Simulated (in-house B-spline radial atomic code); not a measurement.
# Fm⁸⁵⁺: symmetry-violating constants of one valence electron

Aim: for Fm⁸⁵⁺, one electron outside the core [Ne] 3s2 3p1/2^2, the dipole amplitudes that the weak charge of the nucleus induces, the enhancement of an electron EDM and the field-shift constants, at three levels.

Method: Dirac-Hartree-Fock, RPA and Brueckner orbitals, sums over states, B-spline basis. Code: an in-house B-spline radial atomic code, version 1.

## 1. The system

```
element     : fermium (Z = 100)
charge      : +85
closed core : [Ne] 3s2 3p1/2^2
nucleus     : mass number 257, rms radius 5.885 fm
note        : closed in jj coupling only
```

## 2. The run and its levels

Input settings, with the grid that the program derived:

```ini
basis_form = 2
Z = 100
core_configuration = [Ne] 3s2 3p-2
rms_radius = 5.885171946257791
mass_number = 257
speed_of_light = 137.035999084
box_radius = 0.814
lmax = 6
intervals = 52
virtual_cutoff = 20000.0
```

Command:

```sh
$ python run_mb.py task.json out
```

task.json holds these settings.

The program writes no log. Results of the run, from its result record (rounded, main fields):

```text
{
  "status": "converged",
  "levels_used [hartree]": {
    "4s1/2": [-278.8113, -278.8491],
    "5s1/2": [-172.0286, -172.0429],
    "6s1/2": [-112.1462, -112.1555],
    "4p1/2": [-274.2667, -274.3102],
    "5p1/2": [-169.7657, -169.7824],
    "6p1/2": [-111.0983, -111.1091],
    "3p3/2": [-456.0387, -456.1422],
    "4p3/2": [-250.2743, -250.3105],
    "5p3/2": [-157.834, -157.8498],
    "3d3/2": [-443.3859, -443.4888],
    "4d3/2": [-245.1277, -245.1686],
    "5d3/2": [-155.3514, -155.3684],
    "3d5/2": [-430.3763, -430.5416],
    "4d5/2": [-240.0484, -240.0859],
    "5d5/2": [-152.739, -152.7549]
  },
  "lowest_core_excitation [hartree]": 59.6381
}
```

It took 5.2 s on 1 thread of Intel Xeon 6975P-C (Granite Rapids), shared host; peak memory 0.19 GiB.

Valence levels (eV):

```tsv
state	DHF	Brueckner	shift
4s1/2	-7586.84	-7587.87	-1.03
5s1/2	-4681.14	-4681.53	-0.389
6s1/2	-3051.65	-3051.91	-0.253
4p1/2	-7463.18	-7464.36	-1.18
5p1/2	-4619.56	-4620.01	-0.454
6p1/2	-3023.14	-3023.43	-0.296
3p3/2	-12409.4	-12412.3	-2.82
4p3/2	-6810.31	-6811.30	-0.986
5p3/2	-4294.88	-4295.31	-0.430
```

## 3. Parity-violating amplitudes

The record's fields for this part:

```text
{
  "pnc": [
    ["5s1/2", "4s1/2", 0.079757, 0.079275, 0.079352],
    ["3d3/2", "4s1/2", 0.10809, 0.11055, 0.11071],
    ["5p1/2", "4p1/2", 0.080347, 0.080708, 0.080864],
    ["3p3/2", "4p1/2", 0.13956, 0.14033, 0.14057],
    ["6s1/2", "4s1/2", 0.076845, 0.077191, 0.077319]
  ]
}
```

Size of E1 per unit weak charge (10⁻¹¹ e bohr):

```tsv
pair of states	DHF	RPA	Brueckner + RPA
5s1/2 – 4s1/2	0.07976	0.07927	0.07935
3d3/2 – 4s1/2	0.1081	0.1105	0.1107
5p1/2 – 4p1/2	0.08035	0.08071	0.08086
3p3/2 – 4p1/2	0.1396	0.1403	0.1406
6s1/2 – 4s1/2	0.07684	0.07719	0.07732
```

## 4. T-violating constants

In the record:

```text
{
  "edm": [
    ["4s1/2", 1069.3, 1066.6, 1068.4, -7.9653, -7.9466, -7.9595],
    ["5s1/2", 1751.7, 1775.2, 1777.6, -13.08, -13.257, -13.275],
    ["4p1/2", -1088.6, -1086.5, -1088.2, 8.1102, 8.0954, 8.1084],
    ["5p1/2", -1775.2, -1799.3, -1801.7, 13.256, 13.437, 13.456]
  ]
}
```

Enhancement factor of the electron EDM:

```tsv
state	DHF	RPA	Brueckner + RPA
4s1/2	1069	1067	1068
5s1/2	1752	1775	1778
4p1/2	-1089	-1086	-1088
5p1/2	-1775	-1799	-1802
```

## 5. Field shifts

In the record:

```text
{
  "field_shift [state, GHz/fm^2 (three levels)]": [
    ["4s1/2", 41397.0, 40763.0, 40779.0],
    ["5s1/2", 20401.0, 20056.0, 20063.0],
    ["4p1/2", 7043.3, 5377.8, 5381.0],
    ["5p1/2", 3542.8, 2741.2, 2742.5],
    ["3p3/2", 0.2656, -3231.4, -3232.9],
    ["4p3/2", 0.11648, -1089.3, -1089.8],
    ["3d3/2", 0.0033582, -2942.5, -2943.3],
    ["4d3/2", 0.0019908, -1017.4, -1017.7],
    ["3d5/2", 5.6522e-07, -2618.0, -2618.4],
    ["4d5/2", 3.5525e-07, -888.61, -888.9]
  ]
}
```

Field-shift constants (GHz/fm²):

```tsv
state	DHF	RPA	Brueckner + RPA
4s1/2	41397	40763	40779
5s1/2	20401	20056	20063
4p1/2	7043	5378	5381
5p1/2	3543	2741	2742
3p3/2	0.2656	-3231	-3233
4p3/2	0.1165	-1089	-1090
3d3/2	0.003358	-2942	-2943
4d3/2	0.001991	-1017	-1018
```

## 6. Outcome

| quantity | value |
| --- | --- |
| E1 (5s1/2 – 4s1/2) per unit weak charge | 0.07935 × 10⁻¹¹ e bohr |
| EDM enhancement, 4s1/2 | 1068 |
| atomic EDM per C_SP and nucleon, 4s1/2 | -7.960 × 10⁻²⁰ e cm |
| field shift, 4s1/2 | 40779 GHz/fm² |

**Reading.** The 5s1/2 – 4s1/2 amplitude changes by -0.60 % from DHF to RPA and by +0.097 % more on Brueckner orbitals. The EDM enhancement of 4s1/2 is 1068, so in that state the EDM exceeds the electron's own. It is not the lowest valence state computed (3p3/2). These effects come from s and p1/2 electrons at the nucleus and grow steeply with Z. 3p3/2 has no density at the nucleus, so its DHF field shift is near zero; the RPA value, -3231 GHz/fm², comes from the core's response and has the opposite sign to that of the s states. Breit, QED, the neutron skin and higher orders are left out.
